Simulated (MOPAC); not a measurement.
# MNDO run of C2H6GeO2 (SMILES CC(=O)[O][GeH3])

What is the vertical ionisation energy of C2H6GeO2 at MNDO? 

The calculation is run with MOPAC 23.2.5.

3 further runs of the same task are left out: 3 set aside as unsound or not needed.

## 1. The molecule

C2H6GeO2 has 11 atoms, charge 0, and is taken as a singlet. SMILES: `CC(=O)[O][GeH3]`. The shape was relaxed beforehand at MNDO. This is one conformer, not always the lowest.

Bond lengths: C1–C2 1.524 Å, C2–O3 1.236 Å, C2–O4 1.328 Å, O4–Ge5 1.828 Å, C1–H6 1.108 Å, C1–H7 1.109 Å, C1–H8 1.109 Å, Ge5–H9 1.482 Å, Ge5–H10 1.484 Å, Ge5–H11 1.482 Å. Some angles: C1–C2–O3 126.2°, C1–C2–O4 116.5°, O3–C2–O4 117.3°, C2–O4–Ge5 136.0°, C2–C1–H6 110.9°, C2–C1–H7 110.5°, C2–C1–H8 110.6°, O4–Ge5–H9 108.7°, O4–Ge5–H10 104.7°, O4–Ge5–H11 108.7°.

## 2. The harmonic vibrations at MNDO

job.mop

```
MNDO THERMO FORCE SINGLET AUX(PRECISION=6) T=10M THREADS=1
MNDO frequencies
CC(=O)[O][GeH3]
C     -0.029185 +1    -1.597536 +1     1.308620 +1
C     -0.373659 +1    -0.687549 +1     0.136098 +1
O     -1.247604 +1    -0.890856 +1    -0.713814 +1
O      0.337961 +1     0.428511 +1     0.023179 +1
Ge     0.383838 +1     1.849204 +1    -1.126777 +1
H     -0.685783 +1    -2.490068 +1     1.322380 +1
H      1.021638 +1    -1.943346 +1     1.236657 +1
H     -0.157261 +1    -1.060550 +1     2.269929 +1
H     -0.928338 +1     2.537239 +1    -1.084447 +1
H      1.459595 +1     2.725717 +1    -0.601301 +1
H      0.719356 +1     1.351997 +1    -2.482248 +1
```

Launch:

```bash
$ mopac job.mop
```

job.out:

```text
MOPAC v23.2.5
MNDO CALCULATION RESULTS
[...]
           Empirical Formula: C2 H6 O2 Ge  =    11 atoms
      MOLECULAR POINT GROUP   :   Cs
[...]
 DIPOLE           X         Y         Z       TOTAL
 POINT-CHG.    -0.192    -2.059    -0.002     2.068
 HYBRID        -0.382    -0.034    -0.001     0.383
 SUM           -0.574    -2.093    -0.002     2.170
          GRADIENT NORM =   0.04614
[...]
          ZERO POINT ENERGY      48.857 KCAL/MOL
[...]
 FREQUENCY            43.23         Ge 5 -- H 11         +22.9% (816.0%)      1.0%
[...]
 FREQUENCY           107.42         C  1 -- C  2         +25.2% (390.2%)      0.0%
[...]
 FREQUENCY          2123.11         Ge 5 -- H  9         +34.0% ( 58.2%)     99.3%
[...]
 FREQUENCY          3271.46         C  1 -- H  7         +49.1% ( 72.0%)     97.8%
[...]
 FREQUENCY          3276.56         C  1 -- H  6         +59.9% ( 79.6%)     99.1%
[...]
 FREQUENCY          3345.48         C  1 -- H  6         +39.1% ( 60.6%)     97.0%
[...]
   TEMP. (K)   PARTITION FUNCTION   H.O.F.    ENTHALPY  HEAT CAPACITY ENTROPY
                                   KCAL/MOL   CAL/MOLE    CAL/K/MOL  CAL/K/MOL
 298.00  VIB.     0.7076D+02                  2596.3882    16.9365    17.1768
         ROT.     0.2011D+06                   888.2803     2.9808    27.2479
         INT.     0.1423D+08                  3484.6685    19.9173    44.4246
         TRA.     0.1511D+28                  1480.4672     4.9680    40.6028
         TOT.                      -98.399    4965.1356    24.8853    85.0274
 200.00  VIB.     0.1643D+02                  1205.5517    11.4171    11.5905
         ROT.     0.1106D+06                   596.1613     2.9808    26.0592
[...]
           FORCE CONSTANT IN CARTESIAN COORDINATES (Millidynes/A)
    ATOM   CHEMICAL       X               Y               Z
   NUMBER   SYMBOL  FORCE CONSTANT  FORCE CONSTANT  FORCE CONSTANT
      1       C        8.928091        9.388928        8.860388
      2       C       14.928896       17.743771        3.190922
      3       O        6.768583       12.244641        0.371544
      4       O        6.115676       10.097170        0.624685
      5      Ge        5.165353        4.685893        4.563403
      6       H        1.525851        5.385493        0.689850
      7       H        1.490888        1.888369        4.211313
      8       H        1.489310        1.891649        4.209611
      9       H        0.768136        0.512136        1.857656
     10       H        0.322298        2.559539        0.260964
[...]
 * JOB ENDED NORMALLY *
[...]
```

Run time: 0.22 s. Hardware: 1 thread of Intel Xeon Platinum 8259CL at 2.50GHz (Skylake/Cascade Lake), shared host.

## 3. The doublet cation: a single-point energy at MNDO

run.mop

```
MNDO DOUBLET CHARGE=1 DISP 1SCF AUX(PRECISION=9) THREADS=1


C     -0.029185 +1    -1.597536 +1     1.308620 +1
C     -0.373659 +1    -0.687549 +1     0.136098 +1
O     -1.247604 +1    -0.890856 +1    -0.713814 +1
O      0.337961 +1     0.428511 +1     0.023179 +1
Ge     0.383838 +1     1.849204 +1    -1.126777 +1
H     -0.685783 +1    -2.490068 +1     1.322380 +1
H      1.021638 +1    -1.943346 +1     1.236657 +1
H     -0.157261 +1    -1.060550 +1     2.269929 +1
H     -0.928338 +1     2.537239 +1    -1.084447 +1
H      1.459595 +1     2.725717 +1    -0.601301 +1
H      0.719356 +1     1.351997 +1    -2.482248 +1
```

Launch:

```bash
$ mopac run.mop
```

run.out, cut to the lines that bear on the results:

```text
MOPAC v23.2.5
MNDO CALCULATION RESULTS
[...]
           Empirical Formula: C2 H6 O2 Ge  =    11 atoms
      MOLECULAR POINT GROUP   :   Cs
[...]
     SCF FIELD WAS ACHIEVED
[...]
                              SUM =        134.23994 KCAL/MOL = FINAL HEAT OF FORMATION
          TOTAL ENERGY            =      -1056.02728 EV
          ELECTRONIC ENERGY       =      -3271.11794 EV
          CORE-CORE REPULSION     =       2215.09066 EV
          COSMO AREA              =        135.45 SQUARE ANGSTROMS
          COSMO VOLUME            =        123.60 CUBIC ANGSTROMS
          IONIZATION POTENTIAL    =         16.382993 EV
          ALPHA SOMO LUMO (EV)    =        -16.407 -6.378
          BETA  SOMO LUMO (EV)    =        -16.383 -9.033
          NO. OF ALPHA ELECTRONS  =         15
          NO. OF BETA  ELECTRONS  =         14
          MOLECULAR WEIGHT        =        134.6582         POINT GROUP:  Cs
[...]
                             CARTESIAN COORDINATES
   1    C       -0.029185000    -1.597536000     1.308620000
[...]
              NET ATOMIC CHARGES AND DIPOLE CONTRIBUTIONS
  ATOM NO.   TYPE          CHARGE      No. of ELECS.   s-Pop       p-Pop
    1          C           0.039743        3.9603     1.22460     2.73565
    2          C           0.418296        3.5817     1.25326     2.32845
    3          O           0.111209        5.8888     1.89303     3.99576
    4          O          -0.521696        6.5217     1.81006     4.71164
    5         Ge           1.740222        2.2598     0.87593     1.38385
    6          H           0.070110        0.9299     0.92989
    7          H           0.095019        0.9050     0.90498
    8          H           0.095092        0.9049     0.90491
    9          H          -0.355110        1.3551     1.35511
   10          H          -0.337851        1.3379     1.33785
   11          H          -0.355032        1.3550     1.35503
 DIPOLE           X         Y         Z       TOTAL
 POINT-CHG.    -1.263    -4.631     2.439     5.384
 HYBRID        -0.070    -0.170     0.061     0.194
 SUM           -1.333    -4.801     2.501     5.575
[...]
                    (S**2)  =    0.756505
[...]
 * JOB ENDED NORMALLY *
[...]
```

It took 0.04 s on 1 thread of Intel Xeon Platinum 8259CL at 2.50GHz (Skylake/Cascade Lake), shared host.

## 4. Results

At MNDO:

| quantity | value |
| --- | --- |
| run 2, MNDO: heat of formation | -98.4 kcal/mol |
| run 2, MNDO: lowest harmonic wavenumber | 43 cm⁻¹ |
| run 2, MNDO: highest harmonic wavenumber | 3345 cm⁻¹ |
| run 2, MNDO: zero-point energy | 204.4 kJ/mol |
| doublet cation: total energy | -38.80829 Eh |
| doublet cation: HOMO energy (over α and β) | -16.38 eV |
| doublet cation: LUMO energy (over α and β) | -9.03 eV |
| doublet cation: heat of formation | 134.2 kcal/mol |
| doublet cation: ⟨S²⟩ | 0.757 |
| vertical ionisation energy (to the doublet cation) | 10.088 eV |

Removing an electron at fixed nuclei costs 10.09 eV (973 kJ/mol). All 27 modes (run 2, MNDO) are real, so the shape is a minimum at this level.
